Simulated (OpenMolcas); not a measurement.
# A workflow on N

Wanted: a series of 9 runs (ROHF/def2-SVP, CASSCF(5,4)/def2-SVP, CASPT2(5,4)/def2-SVP, CASPT2[IPEA 0](5,4)/def2-SVP, SC-NEVPT2(5,4)/def2-SVP, PC-NEVPT2(5,4)/def2-SVP, MC-PDFT[tPBE](5,4)/def2-SVP, MC-PDFT[ftPBE](5,4)/def2-SVP, and more) of N. 

Program for the calculation: OpenMolcas 26.06.

70 further runs of the same task are left out: 70 set aside as unsound or not needed.

**1. A single-point energy at ROHF/def2-SVP (run 1)**

Input file step1.inp:

```
* N Hartree-Fock

&GATEWAY
  BASLIB
  $CurrDir
  BASISSET
  N.def2-SVP....
  N1 0.000000 0.000000 0.000000 angstrom
  End of Basis

&SEWARD

&SCF
  UHF
  SPIN
  4
  PRORBITALS
  0

&RASSCF
  FILEORB
  $Project.UnaOrb
  SPIN
  4
  NACTEL
  3 0 0
  INACTIVE
  2
  RAS2
  3
  OUTORBITALS
  Canonical
  ORBLISTING
  Nothing
```

The basis set def2-SVP is read from a file made from the Basis Set Exchange's data (not shown).

Launch:

```console
export MOLCAS_MEM=1860
pymolcas step1.inp > step1.log
```

Log:

```text
--- Start Module: gateway ---
[...]
--- Stop Module: gateway /rc=_RC_ALL_IS_WELL_ ---
[...]
      Basis functions           14
[...]
--- Start Module: scf ---
[...]
       Convergence after   9 Iterations
[...]
::    Total SCF energy                                -54.3365330037
[...]
      Total spin, S                                     1.5016960869
[...]
--- Stop Module: scf /rc=_RC_ALL_IS_WELL_ ---
--- Start Module: rasscf ---
[...]
      Number of active orbitals                  3
[...]
      Spin quantum number                      1.5
[...]
      Active orbitals                            3
[...]
      Number of CSFs                             1
[...]
      Number of root(s) required                 1
[...]
      Convergence after  6 iterations
[...]
      printout of CI-coefficients larger than  0.05 for root  1
      energy=     -54.332925
      conf/sym  111     Coeff  Weight
             1  uuu   1.00000 1.00000
      Natural orbitals and occupation numbers for root  1
      sym 1:   1.000000   1.000000   1.000000
      ************************************************************************************************************************
      *                                                    Final results                                                     *
[...]
::    RASSCF root number  1 Total energy:    -54.33292502
[...]
      Total electronic charge=    7.000000
      Total            charge=   -0.000000
[...]
      Dipole Moment (debye):
      Origin of the operator (angstrom)=    0.0000    0.0000    0.0000
                   X= -2.8426E-18               Y= -5.8249E-17               Z= -1.6071E-16           Total=  1.7097E-16
      Quadrupole Moment (debye*angstrom):
[...]
--- Stop Module: rasscf /rc=_RC_ALL_IS_WELL_ ---
[...]
```

Wall time 1.6 s (1 thread of Intel Xeon 6975P-C (Granite Rapids), shared host); peak memory 0.37 GiB.

**2. The N atom: the energy at CASSCF(5,4)/def2-SVP (run 2)**

Input file step2.input:

```
>>> EXPORT MOLCAS_PRINT=2
&gateway
baslib=$CurrDir
basisset
N.def2-SVP....
N1 0.000000 0.000000 0.000000 angstrom
End of Basis
&seward
&rasscf
fileorb=$CurrDir/step1.RasOrb
spin=4
nactel=5 0 0
inactive=1
ras2=4
orblisting=Nothing
orbappear=Compact
```

The basis set def2-SVP is read from a file made from the Basis Set Exchange's data (not shown).

Run the same way, it converges to -54.33293 Eh (log not shown).

Runs 3 to 4 aren't shown in full; the table further down has their settings and results.

**3. The N atom: the energy at SC-NEVPT2(5,4)/def2-SVP (run 5)**

Input file step5.inp:

```
>>> EXPORT MOLCAS_PRINT=2

&GATEWAY
  BasLib=$CurrDir
  BasisSet
  N.def2-SVP....
  N1 0.000000 0.000000 0.000000 angstrom
  End of Basis

&SEWARD

&RASSCF
  FileOrb=$CurrDir/step2.RasOrb
  Spin=4
  Nactel=5 0 0
  Inactive=1
  Ras2=4
  OrbListing=Nothing
  OrbAppear=Compact

&CASPT2
  SC-NEVPT2
  Frozen=1
```

The basis set def2-SVP is read from a file made from the Basis Set Exchange's data (not shown).

Run the same way, it converges to -54.40381 Eh (log not shown).

Runs 6 to 8 aren't shown in full; the table further down has their settings and results.

**4. The N atom: the energy at MRCI(5,4)/def2-SVP (run 9)**

Input file step9.inp:

```
>>> EXPORT MOLCAS_PRINT=2

&GATEWAY
  BasLib=$CurrDir
  BasisSet
  N.def2-SVP....
  N1 0.000000 0.000000 0.000000 angstrom
  End of Basis

&SEWARD

&RASSCF
  FileOrb=$CurrDir/step2.RasOrb
  Spin=4
  Nactel=5 0 0
  Inactive=1
  Ras2=4
  OrbListing=Nothing
  OrbAppear=Compact

&MOTRA
  LumOrb
  Frozen=1

&GUGA
  Electrons=5
  Spin=4
  Inactive=0
  Active=4
  CIAll=1

&MRCI
  SDCI
```

The basis set def2-SVP is read from a file made from the Basis Set Exchange's data (not shown).

Run the same way, it converges to -54.42032 Eh (log not shown).

**5. All runs side by side**

```
run                         level   active rule  inactive  energy (Eh)  dipole moment (D) of the reference  wall time
  1                 ROHF/def2-SVP             –         –   -54.332925                                0.00      1.6 s
  2          CASSCF(5,4)/def2-SVP  full valence         1   -54.332925                                0.00      1.2 s
  3          CASPT2(5,4)/def2-SVP  full valence         1   -54.409069                                0.00      1.4 s
  4  CASPT2[IPEA 0](5,4)/def2-SVP  full valence         1   -54.414805                                0.00      1.4 s
  5       SC-NEVPT2(5,4)/def2-SVP  full valence         1   -54.403808                                0.00      1.5 s
  6       PC-NEVPT2(5,4)/def2-SVP  full valence         1   -54.403895                                0.00      1.3 s
  7   MC-PDFT[tPBE](5,4)/def2-SVP  full valence         1   -54.465379                                0.00      1.6 s
  8  MC-PDFT[ftPBE](5,4)/def2-SVP  full valence         1   -54.477701                                0.00      1.7 s
  9            MRCI(5,4)/def2-SVP  full valence         1   -54.420317                                0.00      1.6 s
```

**6. Outcome**

```
                                     quantity         value
                  N atom, run 9: total energy  -54.42032 Eh
N atom, run 9: dipole moment (CASSCF density)        0.00 D
```

Below the ROHF energy at the same shape and in the same basis (def2-SVP): CASSCF(5,4) +0.0 mEh; CASPT2(5,4) -76.1 mEh; CASPT2[IPEA 0](5,4) -81.9 mEh; SC-NEVPT2(5,4) -70.9 mEh; PC-NEVPT2(5,4) -71.0 mEh; MRCI(5,4) -87.4 mEh. Active-space methods hold only the correlation inside their space unless a perturbation or CI step follows. All runs together took 14 s, the longest 1.7 s.
